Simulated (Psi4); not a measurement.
# InCl3 (SMILES [Cl][In]([Cl])[Cl]): revPBE/def2-SVP (core potential)

What is the vertical singlet–triplet gap of InCl3 at revPBE/def2-SVP (core potential)? Input form: a Python script.

The calculation is run with Psi4 1.11.

17 further runs of the same task are left out: 16 that didn't finish, 1 set aside as unsound or not needed.

## Step 1: The system as given

The species is InCl3 (4 atoms), meant as a singlet with charge 0. As SMILES, `[Cl][In]([Cl])[Cl]`. Geometry: relaxed at PBE0-D4/def2-TZVP.

Bond lengths: Cl1–In2 2.293 Å, In2–Cl3 2.293 Å, In2–Cl4 2.293 Å. Angles: Cl1–In2–Cl3 120.0°, Cl1–In2–Cl4 120.0°, Cl3–In2–Cl4 120.0°.

## Step 2: Energy and forces at revPBE/def2-SVP (core potential)

Contents of job.py:

```python
import psi4

psi4.set_memory('2200 MB')
psi4.set_num_threads(1)
psi4.core.set_output_file('output.dat', False)

m = psi4.geometry("""
0 1
Cl
In 1 2.29311
Cl 2 2.292941 1 119.98613
Cl 2 2.292933 3 120.02216 1 -179.92967
symmetry c1
no_reorient
no_com
""")

psi4.set_options({
    'basis': 'def2-SVP',
    'reference': 'rks',
    'puream': True,
    'e_convergence': 1e-09,
    'd_convergence': 1e-08,
    'scf_type': 'pk',
    'dft_radial_points': 99,
    'dft_spherical_points': 590,
})

E, wfn = psi4.gradient("REVPBE", return_wfn=True)
psi4.oeprop(wfn, "DIPOLE", "WIBERG_LOWDIN_INDICES", "MULLIKEN_CHARGES", title="REVPBE")
print('gradient / Eh bohr^-1')
print(E.np.round(6))
print(f'energy = {wfn.energy():.10f} Eh')
for k, v in sorted(psi4.core.scalar_variables().items()):
    print(f'{k:45s} {v:18.10f}')
```

On the command line:

```
python job.py
```

output.dat:

```text
[...]
    !!!  WARNING: ECP capability is in beta. Please check occupations closely.  !!!
[...]
  Running in c1 symmetry.
[...]
  Nuclear repulsion =  362.685177819238277
[...]
  Multiplicity = 1
[...]
  Nalpha       = 36
  Nbeta        = 36
[...]
    Number of basis functions: 80
[...]
   @RKS iter   1: -1570.14493121348187   -8.37588e-01   5.33609e-03 DIIS/ADIIS
[...]
   @RKS iter  10: -1570.23318162039891   -1.36424e-12   1.62273e-09 DIIS
[...]
    Orbital Energies [Eh]
    ---------------------
    Doubly Occupied:
       1A   -100.664286     2A   -100.664268     3A   -100.664236
       4A     -9.186851     5A     -9.186839     6A     -9.186803
       7A     -7.010055     8A     -7.010045     9A     -7.010006
      10A     -7.002463    11A     -7.002455    12A     -7.002420
      13A     -7.001644    14A     -7.001635    15A     -7.001598
      16A     -4.551452    17A     -2.997321    18A     -2.990385
      19A     -2.990383    20A     -0.786636    21A     -0.786561
      22A     -0.786547    23A     -0.757500    24A     -0.757496
      25A     -0.726241    26A     -0.710965    27A     -0.710939
      28A     -0.423682    29A     -0.344684    30A     -0.344653
      31A     -0.311101    32A     -0.291529    33A     -0.291501
      34A     -0.291065    35A     -0.291053    36A     -0.285394
[...]
  @RKS Final Energy: -1570.23318162039891
   => Energetics <=
    Nuclear Repulsion Energy =            362.6851778192382767
    One-Electron Energy =               -2963.9219211473632640
    Two-Electron Energy =                1132.3499282103759924
    DFT Exchange-Correlation Energy =    -101.3463665026498433
    Empirical Dispersion Energy =           0.0000000000000000
    VV10 Nonlocal Energy =                  0.0000000000000000
    Total Energy =                      -1570.2331816203989092
[...]
  -Total Gradient:
     Atom            X                  Y                   Z
    ------   -----------------  -----------------  -----------------
       1        0.000010493655     0.000002156444     0.018554586347
       2       -0.000011659521     0.000004942234     0.000054468565
       3        0.000010659805     0.016088295319    -0.009318897395
       4       -0.000009196773    -0.016106722232    -0.009303418987
[...]
 Multipole Moments:
 ------------------------------------------------------------------------------------
     Multipole            Electronic (a.u.)      Nuclear  (a.u.)        Total (a.u.)
 ------------------------------------------------------------------------------------
 L = 1.  Multiply by 2.5417464519 to convert [e a0] to [Debye]
 Dipole X            :         -0.0267582            0.0255390           -0.0012192
 Dipole Y            :          0.0013349           -0.0012502            0.0000847
 Dipole Z            :          0.0106793           -0.0098759            0.0008034
 Magnitude           :                                                    0.0014626
[...]
  Mulliken Charges: (a.u.)
   Center  Symbol    Alpha    Beta     Spin     Total
       1    CL     8.60151  8.60151  0.00000 -0.20302
       2    IN    10.19556 10.19556  0.00000  0.60888
       3    CL     8.60147  8.60147  0.00000 -0.20294
       4    CL     8.60147  8.60147  0.00000 -0.20293
   Total alpha = 36.00000, Total beta = 36.00000, Total charge = -0.00000
  Wiberg Bond Indices using Orthogonal Lowdin Orbitals:
[...]
```

The script printed:

```text
gradient / Eh bohr^-1
[[ 1.0000e-05  2.0000e-06  1.8555e-02]
 [-1.2000e-05  5.0000e-06  5.4000e-05]
 [ 1.1000e-05  1.6088e-02 -9.3190e-03]
 [-9.0000e-06 -1.6107e-02 -9.3030e-03]]
energy = -1570.2331816204 Eh
CURRENT ENERGY                                  -1570.2331816204
CURRENT REFERENCE ENERGY                        -1570.2331816204
DD SOLVATION ENERGY                                 0.0000000000
DFT FUNCTIONAL TOTAL ENERGY                     -1570.2331816204
DFT TOTAL ENERGY                                -1570.2331816204
DFT VV10 ENERGY                                     0.0000000000
DFT XC ENERGY                                    -101.3463665026
GRID ELECTRONS ALPHA                               35.9999996930
GRID ELECTRONS BETA                                35.9999996930
GRID ELECTRONS TOTAL                               71.9999993861
NUCLEAR REPULSION ENERGY                          362.6851778192
ONE-ELECTRON ENERGY                             -2963.9219211474
PCM POLARIZATION ENERGY                             0.0000000000
PE ENERGY                                           0.0000000000
SCF ITERATION ENERGY                            -1570.2331816204
SCF ITERATIONS                                     10.0000000000
SCF TOTAL ENERGY                                -1570.2331816204
TWO-ELECTRON ENERGY                              1132.3499282104
XC GRID RADIAL POINTS                              99.0000000000
XC GRID SPHERICAL POINTS                          590.0000000000
XC GRID TOTAL POINTS                           220172.0000000000
```

It took 26 s on 1 thread of Intel Xeon at 2.50GHz (Skylake/Cascade Lake), shared host; peak memory 0.62 GiB.

## Step 3: The triplet at the same level

Contents of job.py:

```python
import psi4

psi4.set_memory('2200 MB')
psi4.set_num_threads(1)
psi4.core.set_output_file('run.log', False)

molecule = psi4.geometry("""
0 3
Cl    -0.202900     0.521500     2.213600
In     0.014400    -0.014800    -0.005300
Cl     1.015900    -1.985200    -0.615300
Cl    -0.772000     1.418300    -1.613200
symmetry c1
no_reorient
no_com
""")

options = {'basis': 'def2-SVP', 'reference': 'uks', 'puream': True, 'e_convergence': 1e-09, 'd_convergence': 1e-08, 'scf_type': 'pk', 'dft_radial_points': 99, 'dft_spherical_points': 590, 'maxiter': 100}
psi4.set_options(options)

e, wfn = psi4.gradient('revpbe', molecule=molecule, return_wfn=True)
psi4.oeprop(wfn, 'LOWDIN_CHARGES', 'WIBERG_LOWDIN_INDICES', 'QUADRUPOLE', title='REVPBE')
print('gradient / Eh bohr^-1')
print(e.np.round(6))
print(f'energy = {wfn.energy():.10f} Eh')
for k, v in sorted(psi4.core.scalar_variables().items()):
    print(f'{k:45s} {v:18.10f}')
```

On the command line:

```
python job.py
```

run.log, cut to the lines that bear on the results:

```text
[...]
    !!!  WARNING: ECP capability is in beta. Please check occupations closely.  !!!
[...]
  Running in c1 symmetry.
[...]
  Nuclear repulsion =  362.685155561282500
[...]
  Multiplicity = 3
[...]
  Nalpha       = 37
  Nbeta        = 35
[...]
    Number of basis functions: 80
[...]
   @UKS iter   1: -1569.93152221724426   -5.84907e-01   6.03422e-03 ADIIS/DIIS
[...]
   @UKS iter  35: -1570.07575994428134   -1.59162e-12   8.38452e-09 DIIS
[...]
   @S^2 Observed:                2.001610702E+00
[...]
  @UKS Final Energy: -1570.07575994428134
   => Energetics <=
    Nuclear Repulsion Energy =            362.6851555612824995
    One-Electron Energy =               -2964.3384885174436931
    Two-Electron Energy =                1132.9235832272727293
    DFT Exchange-Correlation Energy =    -101.3460102153929085
    Empirical Dispersion Energy =           0.0000000000000000
    VV10 Nonlocal Energy =                  0.0000000000000000
    Total Energy =                      -1570.0757599442813444
[...]
  -Total Gradient:
     Atom            X                  Y                   Z
    ------   -----------------  -----------------  -----------------
       1        0.006998320183    -0.017184472809    -0.071178470026
       2       -0.000156799853    -0.000086560331    -0.000022761636
       3       -0.032111570761     0.063252443826     0.019601010385
       4        0.025274135893    -0.045989454908     0.051611617894
[...]
 Multipole Moments:
 ------------------------------------------------------------------------------------
     Multipole            Electronic (a.u.)      Nuclear  (a.u.)        Total (a.u.)
 ------------------------------------------------------------------------------------
 L = 1.  Multiply by 2.5417464519 to convert [e a0] to [Debye]
 Dipole X            :         -1.8895507            1.8885923           -0.0009584
 Dipole Y            :          2.0453251           -2.0458175           -0.0004924
 Dipole Z            :          0.6890296           -0.6889941            0.0000355
 Magnitude           :                                                    0.0010781
 L = 2.  Multiply by 1.3450342976 to convert [e a0^2] to [Debye ang]
 Quadrupole XX       :       -145.5449103          101.3498313          -44.1950790
 Quadrupole XY       :        196.4375602         -195.3445819            1.0929782
[...]
```

The script printed:

```text
gradient / Eh bohr^-1
[[ 6.9980e-03 -1.7184e-02 -7.1178e-02]
 [-1.5700e-04 -8.7000e-05 -2.3000e-05]
 [-3.2112e-02  6.3252e-02  1.9601e-02]
 [ 2.5274e-02 -4.5989e-02  5.1612e-02]]
energy = -1570.0757599443 Eh
CURRENT ENERGY                                  -1570.0757599443
CURRENT REFERENCE ENERGY                        -1570.0757599443
DD SOLVATION ENERGY                                 0.0000000000
DFT FUNCTIONAL TOTAL ENERGY                     -1570.0757599443
DFT TOTAL ENERGY                                -1570.0757599443
DFT VV10 ENERGY                                     0.0000000000
DFT XC ENERGY                                    -101.3460102154
GRID ELECTRONS ALPHA                               36.9999997480
GRID ELECTRONS BETA                                34.9999996133
GRID ELECTRONS TOTAL                               71.9999993613
NUCLEAR REPULSION ENERGY                          362.6851555613
ONE-ELECTRON ENERGY                             -2964.3384885174
PCM POLARIZATION ENERGY                             0.0000000000
PE ENERGY                                           0.0000000000
SCF ITERATION ENERGY                            -1570.0757599443
SCF ITERATIONS                                     35.0000000000
SCF TOTAL ENERGY                                -1570.0757599443
TWO-ELECTRON ENERGY                              1132.9235832273
XC GRID RADIAL POINTS                              99.0000000000
XC GRID SPHERICAL POINTS                          590.0000000000
XC GRID TOTAL POINTS                           220166.0000000000
```

Wall time 61 s (1 thread of Intel Xeon at 2.50GHz (Skylake/Cascade Lake), shared host); peak memory 0.62 GiB.

## Step 4: Summary of results

Level: revPBE/def2-SVP (core potential).

| quantity | value |
| --- | --- |
| singlet: total energy | -1570.23318 Eh |
| singlet: dipole moment | 0.00 D |
| singlet: HOMO energy | -7.77 eV |
| singlet: LUMO energy | -3.52 eV |
| singlet: HOMO–LUMO gap | 4.24 eV |
| singlet: largest force on an atom | 0.956 eV/Å |
| triplet: total energy | -1570.07576 Eh |
| triplet: dipole moment | 0.00 D |
| triplet: HOMO energy (highest over α and β) | -3.49 eV |
| triplet: ⟨S²⟩ | 2.002 |
| triplet: largest force on an atom | 3.785 eV/Å |
| vertical energy of the triplet above the singlet | 4.284 eV |

In words: At this shape the triplet lies 4.28 eV (413 kJ/mol) above the singlet. The largest force (singlet) is 0.96 eV/Å: the shape isn't a stationary point for this species at this level.
